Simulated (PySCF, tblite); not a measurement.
# C₇H₁₀Se: geometry, infrared bands and NMR shifts

Aim: predict the infrared bands and NMR shifts of C₇H₁₀Se (`C=C(C)[C@@H]1C=CC[Se]1`).

Programs: tblite 0.8.0 and PySCF 2.14.0, with density-fitted response routines of our own. Each step states its level of theory. These are calculated values for one molecule in the gas phase, unless marked as measured. Atoms count from 0, in the outputs and in this text.

## (1) The starting structure

18 atoms, charge 0, multiplicity 1; geometry from: force field or distance geometry start.

Bonds of the start (Å): C0–C1 1.33, C1–C2 1.49, C1–C3 1.49, C3–C4 1.48, C4–C5 1.27, C5–C6 1.48, C6–Se7 1.97, Se7–C3 1.95, C0–H8 1.07, C0–H9 1.09, C2–H10 1.12, C2–H11 1.12, C2–H12 1.11, C3–H13 1.10, C4–H14 1.13, C5–H15 1.14, C6–H16 1.11, C6–H17 1.10.

## (2) Geometry optimisation with GFN2-xTB

The job: settings as JSON, then the geometry in Å.

```
{"job": {"kind": "relax", "xc": "GFN2-xTB", "basis": "xTB"}, "charge": 0, "multiplicity": 1}
C     -1.682200     1.547900    -0.018200
C     -1.310300     0.344800    -0.454100
C     -2.307200    -0.763700    -0.350500
C      0.054800     0.108700    -0.989000
C      0.802300    -0.904100    -0.201900
C      2.052900    -0.778900     0.000600
C      2.787300     0.391800    -0.531100
Se     1.253700     1.620700    -0.689300
H     -1.047900     2.413100    -0.032000
H     -2.698500     1.667000     0.368200
H     -2.295700    -1.322300    -1.324800
H     -3.336000    -0.396100    -0.115200
H     -1.938200    -1.475400     0.420900
H      0.056000    -0.117700    -2.070200
H      0.228400    -1.789100     0.197300
H      2.633900    -1.546800     0.607500
H      3.209400     0.210600    -1.540800
H      3.528500     0.795900     0.181300
```

Command:

```console
> OMP_NUM_THREADS=1 python probes_run.py task.json out
```

One launch serves the whole session: the jobs run in the order shown.

Standard output:

```text
step      E/eV     max force
  0    -630.84016    4.630
  1    -631.02159    3.802
  2    -631.18957    0.845
  3    -631.23719    0.741
  4    -631.27053    0.745
  5    -631.29448    0.396
  6    -631.30486    0.311
  7    -631.31566    0.348
  8    -631.32442    0.349
  9    -631.33327    0.309
 10    -631.34129    0.290
 11    -631.34745    0.169
 12    -631.35172    0.157
 13    -631.35586    0.185
 14    -631.36041    0.244
 15    -631.36444    0.176
 16    -631.36695    0.096
 17    -631.36831    0.087
 18    -631.36936    0.135
 19    -631.37042    0.121
 20    -631.37134    0.073
 21    -631.37209    0.063
 22    -631.37278    0.087
 23    -631.37345    0.098
 24    -631.37406    0.063
 25    -631.37456    0.053
 26    -631.37502    0.052
 27    -631.37550    0.072
 28    -631.37602    0.062
 29    -631.37655    0.073
 30    -631.37709    0.059
 31    -631.37766    0.067
 32    -631.37820    0.063
 33    -631.37863    0.050
 34    -631.37897    0.046
 35    -631.37932    0.055
 36    -631.37975    0.070
 37    -631.38023    0.059
 38    -631.38069    0.055
 39    -631.38113    0.060
 40    -631.38161    0.067
 41    -631.38220    0.069
 42    -631.38291    0.083
 43    -631.38376    0.085
 44    -631.38478    0.085
 45    -631.38609    0.098
 46    -631.38758    0.122
 47    -631.38888    0.109
 48    -631.38989    0.080
 49    -631.39085    0.103
 50    -631.39171    0.092
 51    -631.39233    0.141
 52    -631.39326    0.066
 53    -631.39401    0.055
 54    -631.39462    0.059
 55    -631.39527    0.081
 56    -631.39593    0.073
 57    -631.39684    0.071
 58    -631.39791    0.078
 59    -631.39908    0.095
 60    -631.40000    0.101
 61    -631.39946    0.196
 62    -631.40131    0.056
 63    -631.40182    0.056
 64    -631.40339    0.078
 65    -631.40379    0.064
 66    -631.40427    0.038
 67    -631.40444    0.028
 68    -631.40462    0.032
 69    -631.40480    0.029
 70    -631.40499    0.043
 71    -631.40519    0.038
 72    -631.40545    0.045
 73    -631.40570    0.038
 74    -631.40591    0.036
 75    -631.40610    0.030
 76    -631.40624    0.029
 77    -631.40637    0.028
 78    -631.40650    0.030
 79    -631.40669    0.036
 80    -631.40696    0.045
 81    -631.40729    0.045
 82    -631.40761    0.038
 83    -631.40792    0.044
 84    -631.40827    0.061
 85    -631.40876    0.090
 86    -631.40954    0.085
 87    -631.41056    0.084
 88    -631.41193    0.086
 89    -631.41272    0.077
 90    -631.41360    0.073
 91    -631.41388    0.119
 92    -631.41491    0.064
 93    -631.41544    0.051
 94    -631.41587    0.044
 95    -631.41605    0.039
 96    -631.41642    0.043
 97    -631.41670    0.049
 98    -631.41701    0.055
 99    -631.41728    0.036
100    -631.41750    0.044
101    -631.41769    0.060
102    -631.41799    0.043
103    -631.41838    0.030
104    -631.41867    0.043
105    -631.41907    0.054
106    -631.41956    0.056
107    -631.42016    0.050
108    -631.42067    0.052
109    -631.42021    0.125
110    -631.42122    0.046
111    -631.42142    0.043
112    -631.42195    0.035
113    -631.42217    0.038
114    -631.42264    0.043
115    -631.42291    0.053
116    -631.42325    0.048
117    -631.42365    0.051
118    -631.42403    0.045
119    -631.42428    0.042
120    -631.42445    0.047
121    -631.42461    0.045
122    -631.42480    0.029
123    -631.42509    0.033
124    -631.42525    0.040
125    -631.42552    0.036
126    -631.42574    0.031
127    -631.42599    0.031
128    -631.42624    0.031
129    -631.42651    0.039
130    -631.42683    0.052
131    -631.42727    0.052
132    -631.42790    0.059
133    -631.42900    0.087
134    -631.42962    0.071
135    -631.43050    0.080
136    -631.42913    0.316
137    -631.43353    0.113
138    -631.43487    0.073
139    -631.43011    0.427
140    -631.43694    0.056
141    -631.43783    0.051
142    -631.43913    0.168
143    -631.43999    0.057
144    -631.44066    0.058
145    -631.44162    0.061
146    -631.44209    0.064
147    -631.44247    0.051
148    -631.44290    0.045
149    -631.44327    0.047
150    -631.44360    0.043
151    -631.44392    0.050
152    -631.44430    0.047
153    -631.44476    0.069
154    -631.44510    0.063
155    -631.44572    0.071
156    -631.44681    0.094
157    -631.44747    0.238
158    -631.44988    0.262
159    -631.45342    0.112
160    -631.45264    0.313
161    -631.45841    0.115
162    -631.46098    0.072
163    -631.46393    0.264
164    -631.46767    0.114
165    -631.47003    0.114
166    -631.46882    0.441
167    -631.47424    0.101
168    -631.47580    0.097
169    -631.47439    0.430
170    -631.48001    0.116
171    -631.48101    0.125
172    -631.48229    0.144
173    -631.48308    0.155
174    -631.48407    0.103
175    -631.48489    0.126
176    -631.48607    0.105
177    -631.48741    0.109
178    -631.48923    0.099
179    -631.49091    0.162
180    -631.49239    0.174
181    -631.49515    0.199
182    -631.49855    0.132
183    -631.50255    0.102
184    -631.50517    0.136
185    -631.50799    0.139
186    -631.51094    0.149
187    -631.51223    0.146
188    -631.51393    0.157
189    -631.51592    0.140
190    -631.51767    0.101
191    -631.51875    0.071
192    -631.51989    0.082
193    -631.52082    0.125
194    -631.52179    0.077
195    -631.52305    0.083
196    -631.52384    0.071
197    -631.52444    0.063
198    -631.52493    0.062
199    -631.52536    0.051
200    -631.52589    0.045
201    -631.52646    0.046
202    -631.52690    0.033
203    -631.52712    0.018
204    -631.52722    0.019
205    -631.52727    0.017
206    -631.52731    0.016
207    -631.52734    0.009
```

Hardware: 1 thread of Arm Neoverse V1, shared host.

Step by step: (not every step is listed)

```
step  energy from step 0 (eV)  largest force (eV/Å)
   0                   0.0000                4.6304
   1                  -0.1814                3.8024
   2                  -0.3494                0.8446
   3                  -0.3970                0.7412
   4                  -0.4304                0.7446
   5                  -0.4543                0.3955
   6                  -0.4647                0.3110
   7                  -0.4755                0.3483
   8                  -0.4843                0.3486
  27                  -0.5353                0.0724
  46                  -0.5474                0.1219
  65                  -0.5636                0.0638
  84                  -0.5681                0.0614
 103                  -0.5782                0.0297
 122                  -0.5846                0.0289
 141                  -0.5977                0.0513
 160                  -0.6125                0.3126
 179                  -0.6508                0.1620
 198                  -0.6848                0.0622
 202                  -0.6867                0.0334
 203                  -0.6870                0.0185
 204                  -0.6871                0.0190
 205                  -0.6871                0.0173
 206                  -0.6872                0.0158
 207                  -0.6872                0.0095
```

Close pairs (by a distance rule), those that changed most:

```
  bond  before (Å)  after (Å)  change (Å)
C3–Se7       1.953      2.020      +0.067
C5–H15       1.138      1.080      -0.058
C4–H14       1.128      1.080      -0.048
 C4–C5       1.273      1.320      +0.047
C2–H11       1.118      1.087      -0.031
C2–H10       1.123      1.092      -0.031
C2–H12       1.113      1.090      -0.022
C6–H16       1.109      1.092      -0.017
```

The final coordinates are the input of the step that follows.

## (3) Vibrational analysis with GFN2-xTB

The job: settings as JSON, then the geometry in Å.

```
{"job": {"kind": "ir", "xc": "GFN2-xTB", "basis": "xTB"}, "charge": 0, "multiplicity": 1}
C     -1.246981     0.645227     0.959361
C     -1.254823     0.005102    -0.201273
C     -2.457104    -0.061285    -1.090092
C     -0.038834    -0.670851    -0.754039
C      1.049711    -0.926208     0.235213
C      2.198136    -0.284442     0.130052
C      2.396354     0.682605    -0.986453
Se     0.823935     0.497003    -2.157874
H     -0.368329     0.692778     1.580111
H     -2.126567     1.140328     1.333810
H     -2.189625     0.297906    -2.086463
H     -3.269232     0.546304    -0.700472
H     -2.801554    -1.091109    -1.187660
H     -0.329511    -1.591935    -1.271039
H      0.837241    -1.632553     1.023867
H      3.015949    -0.416596     0.822706
H      3.293715     0.462205    -1.568022
H      2.458761     1.711839    -0.622910
```

Standard output:

```text
mode    cm-1     km/mol
  1      52.8      2.82
  2      63.0      0.31
  3     139.1      0.54
  4     169.1      0.38
  5     204.1      0.59
  6     299.3      0.69
  7     363.1      0.47
  8     382.7      2.31
  9     439.8      3.57
 10     510.0      1.47
 11     536.2      4.63
 12     615.2      1.00
 13     710.9      6.94
 14     718.8      8.93
 15     785.1      3.48
 16     849.4      0.43
 17     885.3      7.17
 18     892.4      2.52
 19     894.9     18.43
 20     965.9      2.60
 21     992.4      1.85
 22    1005.7      4.91
 23    1037.6      1.90
 24    1040.2      4.90
 25    1073.4      1.34
 26    1100.9      3.37
 27    1141.6     12.87
 28    1192.6      6.63
 29    1202.2     12.44
 30    1279.9      5.64
 31    1300.8      8.66
 32    1395.5      9.01
 33    1415.1      4.34
 34    1424.4      5.06
 35    1472.6      5.50
 36    1477.9      3.58
 37    1710.2     20.08
 38    1714.9      9.98
 39    2900.1     22.77
 40    2928.1     16.91
 41    2957.4     18.79
 42    2975.8     31.19
 43    3001.8     22.92
 44    3049.6     25.13
 45    3070.7     15.68
 46    3085.4     53.71
 47    3105.8     13.82
 48    3130.2     41.34
```

Hardware: 1 thread of Arm Neoverse V1, shared host.

Which atoms move in the most intense modes:

```
cm⁻¹  km/mol               atoms
1710    20.1    C1 45 %, C0 31 %
2900    22.8            H13 93 %
2957    18.8  H16 82 %, H17 12 %
2976    31.2            H10 87 %
3002    22.9            H12 88 %
3050    25.1            H11 93 %
3085    53.7  H14 51 %, H15 41 %
3130    41.3    H9 48 %, H8 43 %
```

## (4) NMR shieldings: PBE0/pcSseg-1

The job, as its differences from that of step 3:

```diff
@@ -1,2 +1,2 @@
-{"job": {"kind": "ir", "xc": "GFN2-xTB", "basis": "xTB"}, "charge": 0, "multiplicity": 1}
+{"job": {"kind": "nmr", "xc": "PBE0", "basis": "pcSseg-1"}, "charge": 0, "multiplicity": 1}
 C     -1.246981     0.645227     0.959361
```

With the program's defaults for keys left out, this is: GIAO PBE0/pcSseg-1 NMR shielding, non-relativistic, gas phase.

Standard output:

```text
coarse grid: 68312 points
cycle   1  E = -2673.3182172841  dE =  2.535e-02  |g| = 7.524e-01  |ddm| = 4.064e+00
cycle   2  E = -2673.3207762815  dE = -2.559e-03  |g| = 5.428e-01  |ddm| = 7.856e-01
cycle   3  E = -2673.3644501847  dE = -4.367e-02  |g| = 1.442e-01  |ddm| = 5.541e-01
cycle   4  E = -2673.3691828576  dE = -4.733e-03  |g| = 5.002e-02  |ddm| = 2.127e-01
cycle   5  E = -2673.3698459041  dE = -6.630e-04  |g| = 1.163e-02  |ddm| = 5.746e-02
cycle   6  E = -2673.3698781137  dE = -3.221e-05  |g| = 3.789e-03  |ddm| = 1.578e-02
cycle   7  E = -2673.3698815169  dE = -3.403e-06  |g| = 1.337e-03  |ddm| = 4.939e-03
final grid: 145256 points
cycle   8  E = -2673.3699196013  dE =  8.992e-07  |g| = 2.342e-03  |ddm| = 4.522e-03
cycle   9  E = -2673.3699156837  dE =  3.918e-06  |g| = 4.499e-03  |ddm| = 6.509e-03
cycle  10  E = -2673.3699209848  dE = -5.301e-06  |g| = 2.855e-04  |ddm| = 4.421e-03
cycle  11  E = -2673.3699210045  dE = -1.971e-08  |g| = 2.731e-05  |ddm| = 2.744e-04
cycle  12  E = -2673.3699210046  dE = -1.764e-10  |g| = 6.967e-06  |ddm| = 3.482e-05
converged SCF energy = -2673.3699210046

GIAO shielding tensors (ppm)
atom      isotropic    diamagn.    paramagn.     s11        s22        s33       span
  0 C       69.878     254.183    -184.305    -29.967     82.675    156.925    186.892
  1 C       28.413     261.631    -233.218    -95.103     22.935    157.407    252.509
  2 C      159.406     245.134     -85.728    142.286    149.224    186.708     44.422
  3 C      120.063     245.479    -125.416     74.901    133.639    151.649     76.749
  4 C       47.639     253.828    -206.190    -55.180     65.464    132.632    187.811
  5 C       48.378     254.565    -206.187    -50.566     65.714    129.988    180.554
  6 C      145.314     249.075    -103.761    107.114    152.812    176.016     68.903
  7 Se    1356.555    2998.659   -1642.104    855.026   1119.113   2095.526   1240.500
  8 H       26.614      32.774      -6.160     23.633     24.064     32.144      8.511
  9 H       26.521      30.973      -4.451     24.152     25.122     30.291      6.139
 10 H       29.743      29.015       0.728     24.579     31.451     33.198      8.620
 11 H       29.738      28.605       1.133     25.611     27.817     35.786     10.175
 12 H       29.883      28.242       1.641     26.056     27.774     35.820      9.764
 13 H       26.953      31.919      -4.966     23.842     24.204     32.812      8.970
 14 H       25.778      32.092      -6.314     23.874     26.360     27.099      3.225
 15 H       25.606      30.427      -4.821     23.188     25.590     28.040      4.853
 16 H       27.876      28.573      -0.697     21.783     25.841     36.004     14.221
 17 H       27.628      29.658      -2.030     21.948     25.451     35.485     13.536
```

Run time: 49 s. Hardware: 1 thread of Arm Neoverse V1, shared host; peak memory 0.95 GiB.

The references, computed at this level on geometries of the same kind, shield at (ppm): 1H TMS 31.72, 13C TMS 186.9, 77Se Me2Se 1758. Their shielding less the atom's gives the shift. The references are single molecules in the gas phase. Atoms listed in one row are averaged.

```
        atoms                                   environment  σ (ppm)  δ (ppm)
           C1               fully substituted alkene carbon     28.4    158.5
           C4                                     alkene CH     47.6    139.3
           C5                                     alkene CH     48.4    138.5
           C0                          terminal =CH2 carbon     69.9    117.0
           C3                   allylic sp3 CH bonded to Se    120.1     66.9
           C6                  allylic sp3 CH2 bonded to Se    145.3     41.6
           C2                         allylic methyl carbon    159.4     27.5
          H15                      hydrogen on an alkene CH    25.61     6.11
          H14                      hydrogen on an alkene CH    25.78     5.94
           H9            hydrogen on a terminal =CH2 carbon    26.52     5.20
           H8            hydrogen on a terminal =CH2 carbon    26.61     5.10
          H13    hydrogen on an allylic sp3 CH bonded to Se    26.95     4.76
          H17   hydrogen on an allylic sp3 CH2 bonded to Se    27.63     4.09
          H16   hydrogen on an allylic sp3 CH2 bonded to Se    27.88     3.84
H10, H11, H12          hydrogen on an allylic methyl carbon    29.79     1.93
          Se7  selenium bonded to 2 C, in a 5-membered ring     1357      402
```

The run also stored atomic charges by several schemes (e):

```
atoms  Mulliken    IAO  Hirshfeld  ESP fit
   C0     -0.05  -0.34      -0.12    -0.61
   C1     -0.35   0.03       0.00     0.40
   C2     -0.14  -0.42      -0.12    -0.70
   C3     -0.25  -0.21      -0.04    -0.25
   C4     -0.07  -0.15      -0.05    -0.24
   C5     -0.14  -0.15      -0.05    -0.17
   C6     -0.20  -0.37      -0.09     0.01
  Se7     -0.07   0.08       0.02    -0.19
```

Mayer bond orders: C0–C1 1.98, C1–C2 1.05, C1–C3 0.93, C3–C4 1.00, C4–C5 1.90, C5–C6 1.02, C6–Se7 1.01, Se7–C3 1.00.

Ring of atoms C3, C4, C5, C6, Se7: NICS(0) -6.3, NICS(1) -3.6, NICS(1)zz -2.8 ppm (means of both faces).

## (5) Summary of results

| quantity | value |
| --- | --- |
| strongest single infrared mode (GFN2-xTB) | 3085 cm⁻¹, 54 km/mol |
| zero-point energy (GFN2-xTB) | 91.0 kcal/mol |
| 13C shifts against TMS (PBE0/pcSseg-1) | 158.5, 139.3, 138.5, 117.0, 66.9, 41.6, 27.5 ppm |
| 1H shifts against TMS (PBE0/pcSseg-1, means over atoms taken as alike) | 6.11, 5.94, 5.20, 5.10, 4.76, 4.09, 3.84, 1.93 ppm |
| 77Se shifts against Me2Se (PBE0/pcSseg-1) | 402 ppm |

**Reading.** Over 207 steps the energy fell by 0.687 eV; of the close pairs, C3–Se7 changed most, 1.953 to 2.020 Å. All 48 modes are real, so the xTB geometry is a minimum. The strongest single mode, at 3085 cm⁻¹, moves mainly H14 and H15. Unscaled tight-binding wavenumbers are off by several per cent, some by more. Its intensities can rank the bands wrongly. At PBE0/pcSseg-1: Shielding is most anisotropic at Se7 (span 1240 ppm, paramagnetic term -1642 ppm). Spin-orbit coupling is left out, which matters for shieldings and couplings at and beside the heavy atoms.
